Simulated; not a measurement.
# Si2Sb: the cost of one run

Program: an electronic-structure code. Level of theory: DFT PBE, scalar-relativistic, plane waves, PAW. These are calculated values, not measurements.

1 further run of the same task is left out (set aside as unsound or not needed). Runs told in other sessions of the task aren't counted.

### 1 The starting structure

It takes space group I4/mmm (No. 139, tetragonal). Conventional cell: a = 3.217 Å, b = 3.217 Å, c = 7.873 Å, α = 90.00°, β = 90.00°, γ = 90.00°. Si (site symmetry 4mm) is surrounded by 5 Si at 2.60 to 2.64 Å and 5 Mo at 2.62 to 2.64 Å. Mo (site symmetry 4/mmm) has 10 Si at 2.62 to 2.64 Å in its first shell of neighbours.

Coordinates:

```xyz
3
Lattice="-1.6084 1.6084 3.9365 1.6084 -1.6084 3.9365 1.6084 1.6084 -3.9365" Properties=species:S:1:pos:R:3 pbc="T T T"
Si    0.0000    0.0000    2.6382
Si    0.0000    0.0000    5.2348
Mo    0.0000    0.0000    0.0000
```

This cell was relaxed beforehand with the same method: volume 13.58 Å³/atom, gap on the mesh none (metal).

### 2 Mo → Sb: the starting cell

The start of Si2Sb: fractional positions of relaxed Si2Mo, cell scaled by 0.973, a guess from tabulated radii.

### 3 A first look at the start (Si2Sb)

Contents of input.yaml:

```yaml
crystal:
  lattice:
    - [-1.5654832242, 1.5654832242, 3.8314160658]
    - [1.5654832242, -1.5654832242, 3.8314160658]
    - [1.5654832242, 1.5654832242, -3.8314160658]
  atoms:
    - { symbol: Si, position: [0.3350991381, 0.3350991381, 0.0] }
    - { symbol: Si, position: [0.6649008619, 0.6649008619, 0.0] }
    - { symbol: Sb, position: [0.0, 0.0, 0.0] }
basis:
  ecutwfc: 420
kpoints:
  mp_grid: { grid: [8, 8, 8] }
hamiltonian:
  xc: pbe
scf:
  occupations: { method: gaussian, width: 0.1 }
output:
  forces: true
  stress: true
  eigenvalues: true
```

On the command line:

```
dft run input.yaml --threads 1 --pin off --max-ram 2560MiB --backend cpu --events-out ev --progress --plain --runs-dir out
```

Q: Estimate wall time and peak memory on 1 thread of Arm Neoverse V1, shared host.

About 2.8 s, with a peak of 0.32 GiB.
